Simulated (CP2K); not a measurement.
# wB97X/def2-SVPD run of SiHF3 (SMILES F[SiH](F)F)

Aim: the energy change on altering one bond length of SiHF3 at wB97X/def2-SVPD, from 2 runs. 

Program for the calculation: CP2K 2026.2.

1 further run of the same task is left out (set aside as unsound or not needed).

## 1. The structure to begin with

The species is SiHF3 (5 atoms), meant as a singlet with charge 0. SMILES: `F[SiH](F)F`. The coordinates come from a PBE0-D4/def2-TZVP relaxation.

Bond lengths: F1–Si2 1.573 Å, Si2–F3 1.573 Å, Si2–F4 1.573 Å, Si2–H5 1.461 Å. Angles: F1–Si2–F3 108.3°, F1–Si2–F4 108.3°, F3–Si2–F4 108.3°, F1–Si2–H5 110.7°, F3–Si2–H5 110.7°, F4–Si2–H5 110.7°.

## 2. A single-point energy at wB97X/def2-SVPD

job.inp reads:

```
&GLOBAL
   PROJECT_NAME job
   RUN_TYPE ENERGY
   PRINT_LEVEL MEDIUM
&END GLOBAL

&FORCE_EVAL
   METHOD QUICKSTEP
   &DFT
      BASIS_SET_FILE_NAME ./def2_svpd.basis
      POTENTIAL_FILE_NAME POTENTIAL
      &QS
         METHOD GAPW
         EPS_DEFAULT 1.0E-10
      &END QS
      &MGRID
         CUTOFF 280
         REL_CUTOFF 50
         NGRIDS 4
      &END MGRID
      &POISSON
         PERIODIC NONE
         POISSON_SOLVER MULTIPOLE
      &END POISSON
      &SCF
         SCF_GUESS ATOMIC
         EPS_SCF 1.0E-07
         MAX_SCF 150
         ADDED_MOS 3
         &DIAGONALIZATION
            ALGORITHM STANDARD
         &END DIAGONALIZATION
         &MIXING
            METHOD DIRECT_P_MIXING
            ALPHA 0.4
         &END MIXING
      &END SCF
      &XC
         &XC_FUNCTIONAL
            &HYB_GGA_XC_WB97X
            &END HYB_GGA_XC_WB97X
         &END XC_FUNCTIONAL
         &HF
            FRACTION 1.0
            &SCREENING
               EPS_SCHWARZ 1.0E-10
            &END SCREENING
            &INTERACTION_POTENTIAL
               POTENTIAL_TYPE MIX_CL
               SCALE_COULOMB 0.157706
               SCALE_LONGRANGE 0.842294
               OMEGA 0.3
            &END INTERACTION_POTENTIAL
            &MEMORY
               MAX_MEMORY 1050
            &END MEMORY
         &END HF
      &END XC
      &PRINT
         &MOMENTS
            PERIODIC F
            REFERENCE COM
            MAX_MOMENT 1
         &END MOMENTS
         &MO ON
            ENERGIES T
            OCCUPATION_NUMBERS T
            NDIGITS 6
            &EACH
               QS_SCF 0
            &END EACH
            ADD_LAST NUMERIC
         &END MO
         &LOWDIN ON
         &END LOWDIN
         &HIRSHFELD OFF
         &END HIRSHFELD
      &END PRINT
   &END DFT
   &SUBSYS
      &CELL
         ABC 10.7 11.1 10.9
         PERIODIC NONE
      &END CELL
      &COORD
         F     -0.447100    -0.082200     1.491300
         Si     0.040700     0.001700    -0.001800
         F     -0.597100     1.281400    -0.657200
         F     -0.495900    -1.263300    -0.767200
         H      1.499400     0.062400    -0.065100
      &END COORD
      &TOPOLOGY
         &CENTER_COORDINATES
         &END CENTER_COORDINATES
      &END TOPOLOGY
      &KIND F
         BASIS_SET def2-SVPD
         POTENTIAL ALL
         LEBEDEV_GRID 194
         RADIAL_GRID 100
      &END KIND
      &KIND Si
         BASIS_SET def2-SVPD
         POTENTIAL ALL
         LEBEDEV_GRID 194
         RADIAL_GRID 100
      &END KIND
      &KIND H
         BASIS_SET def2-SVPD
         POTENTIAL ALL
         LEBEDEV_GRID 194
         RADIAL_GRID 100
      &END KIND
   &END SUBSYS
&END FORCE_EVAL
```

Started as:

```bash
$ OMP_NUM_THREADS=1 cp2k.psmp job.inp > job.out
```

What it wrote:

```text
CP2K| version string:                                       CP2K version 2026.2
[...]
 GLOBAL| Method name                                                        CP2K
[...]
 GLOBAL| Run type                                                         ENERGY
[...]
 DFT| Spin restricted Kohn-Sham (RKS) calculation                            RKS
 DFT| Multiplicity                                                             1
[...]
 DFT| Charge                                                                   0
[...]
 FUNCTIONAL| HYB_GGA_XC_WB97X:
[...]
 QS| Method:                                                                GAPW
[...]
 QS| Density cutoff [a.u.]:                                                140.0
[...]
 QS| Relative density cutoff [a.u.]:                                        25.0
[...]
                             - Atoms:                                          5
[...]
                             - Spherical basis functions:                    101
[...]
 Number of electrons:                                                         42
[...]
     1 P_Mix/Diag. 0.40E+00    4.9     0.79451987      -589.7563272961 -5.90E+02
[...]
    17 DIIS/Diag.  0.18E-07    1.6     0.00000001      -589.4318708677 -3.41E-13
  *** SCF run converged in    17 steps ***
[...]
  Overlap energy of the core charge distribution:               0.00000023985410
  Self energy of the core charge distribution:               -440.76105025799143
  Core Hamiltonian energy:                                   -174.93476372990975
  Hartree energy:                                              84.85751218232882
  Exchange-correlation energy:                                 -9.11250974450953
  Hartree-Fock Exchange energy:                               -13.76344092349625
[...]
                     Mulliken Population Analysis
 #  Atom  Element  Kind  Atomic population                           Net charge
       1     F        1          9.590654                             -0.590654
       2     Si       2         12.115823                              1.884177
       3     F        1          9.590713                             -0.590713
       4     F        1          9.590681                             -0.590681
       5     H        3          1.112129                             -0.112129
 # Total charge                             42.000000                 -0.000000
[...]
  Dipole moment [Debye]
    X=  0.1469754E+01 Y=  0.6123825E-01 Z= -0.6379822E-01  Total=      1.4724117
 ENERGY| Total FORCE_EVAL ( QS ) energy [hartree]           -589.431870867672842
[...]
```

Wall time 32 s (1 thread of Arm Neoverse V1, shared host); peak memory 0.79 GiB.

## 3. The distorted shape

mol.inp reads:

```
&GLOBAL
  PROJECT_NAME mol
  RUN_TYPE ENERGY
  PRINT_LEVEL MEDIUM
&END GLOBAL

&FORCE_EVAL
  METHOD QS
  &DFT
    BASIS_SET_FILE_NAME ./def2_svpd.basis
    POTENTIAL_FILE_NAME POTENTIAL
    CHARGE 0
    MULTIPLICITY 1
    # Quickstep
    &QS
      METHOD GAPW
      EPS_DEFAULT 1.0E-10
    &END QS
    &MGRID
      CUTOFF 280
      REL_CUTOFF 50
      NGRIDS 4
    &END MGRID
    &POISSON
      PERIODIC NONE
      POISSON_SOLVER MULTIPOLE
    &END POISSON
    &SCF
      SCF_GUESS ATOMIC
      EPS_SCF 1.0E-07
      MAX_SCF 150
      ADDED_MOS 3
      &DIAGONALIZATION
        ALGORITHM STANDARD
      &END DIAGONALIZATION
      &MIXING
        METHOD DIRECT_P_MIXING
        ALPHA 0.4
      &END MIXING
    &END SCF
    # exchange and correlation
    &XC
      &XC_FUNCTIONAL
        &HYB_GGA_XC_WB97X
        &END HYB_GGA_XC_WB97X
      &END XC_FUNCTIONAL
      # exact exchange
      &HF
        FRACTION 1.0
        &SCREENING
          EPS_SCHWARZ 1.0E-10
          SCREEN_ON_INITIAL_P F
        &END SCREENING
        &INTERACTION_POTENTIAL
          POTENTIAL_TYPE MIX_CL
          SCALE_COULOMB 0.157706
          SCALE_LONGRANGE 0.842294
          OMEGA 0.3
        &END INTERACTION_POTENTIAL
        &MEMORY
          MAX_MEMORY 1050
        &END MEMORY
      &END HF
    &END XC
    &PRINT
      &MOMENTS
        PERIODIC F
        REFERENCE COM
        MAX_MOMENT 1
      &END MOMENTS
      &MO ON
        ENERGIES T
        OCCUPATION_NUMBERS T
        NDIGITS 6
        &EACH
          QS_SCF 0
        &END EACH
        ADD_LAST NUMERIC
      &END MO
      &LOWDIN ON
      &END LOWDIN
      &HIRSHFELD OFF
      &END HIRSHFELD
    &END PRINT
  &END DFT
  # structure
  &SUBSYS
    &CELL
      ABC [angstrom] 11.2 12.7 11.8
      PERIODIC NONE
    &END CELL
    &COORD
      F      0.196830     1.435823     2.409794
      Si     0.684630     1.519723     0.916694
      F      0.046830     2.799423     0.261294
      F     -0.495900    -1.263300    -0.767200
      H      2.143330     1.580423     0.853394
    &END COORD
    &TOPOLOGY
      &CENTER_COORDINATES
      &END CENTER_COORDINATES
    &END TOPOLOGY
    &KIND F
      BASIS_SET def2-SVPD
      POTENTIAL ALL
      LEBEDEV_GRID 194
      RADIAL_GRID 100
    &END KIND
    &KIND Si
      BASIS_SET def2-SVPD
      POTENTIAL ALL
      LEBEDEV_GRID 194
      RADIAL_GRID 100
    &END KIND
    &KIND H
      BASIS_SET def2-SVPD
      POTENTIAL ALL
      LEBEDEV_GRID 194
      RADIAL_GRID 100
    &END KIND
  &END SUBSYS
&END FORCE_EVAL
```

Started as:

```bash
$ OMP_NUM_THREADS=1 cp2k.psmp mol.inp > mol.out
```

What it wrote:

```text
CP2K| version string:                                       CP2K version 2026.2
[...]
 GLOBAL| Method name                                                        CP2K
[...]
 GLOBAL| Run type                                                         ENERGY
[...]
 DFT| Spin restricted Kohn-Sham (RKS) calculation                            RKS
 DFT| Multiplicity                                                             1
[...]
 DFT| Charge                                                                   0
[...]
 FUNCTIONAL| HYB_GGA_XC_WB97X:
[...]
 QS| Method:                                                                GAPW
[...]
 QS| Density cutoff [a.u.]:                                                140.0
[...]
 QS| Relative density cutoff [a.u.]:                                        25.0
[...]
                             - Atoms:                                          5
[...]
                             - Spherical basis functions:                    101
[...]
 Number of electrons:                                                         42
[...]
     1 P_Mix/Diag. 0.40E+00    4.9     0.72907164      -589.1959968327 -5.89E+02
[...]
    24 DIIS/Diag.  0.76E-07    1.6     0.00000005      -589.1803513231 -7.96E-13
  *** SCF run converged in    24 steps ***
[...]
  Overlap energy of the core charge distribution:               0.00000017854362
  Self energy of the core charge distribution:               -440.76105025799143
  Core Hamiltonian energy:                                   -175.53415177553137
  Hartree energy:                                              85.61445779063074
  Exchange-correlation energy:                                 -8.97774947406861
  Hartree-Fock Exchange energy:                               -13.67639908796523
[...]
                     Mulliken Population Analysis
 #  Atom  Element  Kind  Atomic population                           Net charge
       1     F        1          9.501819                             -0.501819
       2     Si       2         12.402856                              1.597144
       3     F        1          9.501549                             -0.501549
       4     F        1          9.632490                             -0.632490
       5     H        3          0.961286                              0.038714
 # Total charge                             42.000000                 -0.000000
[...]
  Dipole moment [Debye]
    X=  0.4360417E+01 Y=  0.6574030E+01 Z=  0.3874663E+01  Total=      8.7888635
 ENERGY| Total FORCE_EVAL ( QS ) energy [hartree]           -589.180351323088416
[...]
```

Run time: 46 s. Hardware: 1 thread of Arm Neoverse V1, shared host; peak memory 0.89 GiB.

## 4. Results

At wB97X/def2-SVPD:

| quantity | value |
| --- | --- |
| first shape: total energy | -589.43187 Eh |
| first shape: dipole moment | 1.47 D |
| first shape: HOMO energy | -13.86 eV |
| first shape: LUMO energy | 2.48 eV |
| first shape: HOMO–LUMO gap | 16.34 eV |
| distorted shape: total energy | -589.18035 Eh |
| distorted shape: dipole moment | 8.79 D |
| distorted shape: HOMO energy | -10.12 eV |
| distorted shape: LUMO energy | -3.85 eV |
| distorted shape: HOMO–LUMO gap | 6.27 eV |
| energy change with the Si2–F4 bond stretched from 1.573 to 3.460 Å | 6.844 eV |

In words: With the Si2–F4 bond stretched from 1.573 to 3.460 Å the energy rises by 6.84 eV (660 kJ/mol). The first shape isn't relaxed at this level, so the change isn't measured from a minimum. A restricted reference can't describe the breaking bond well at this length.
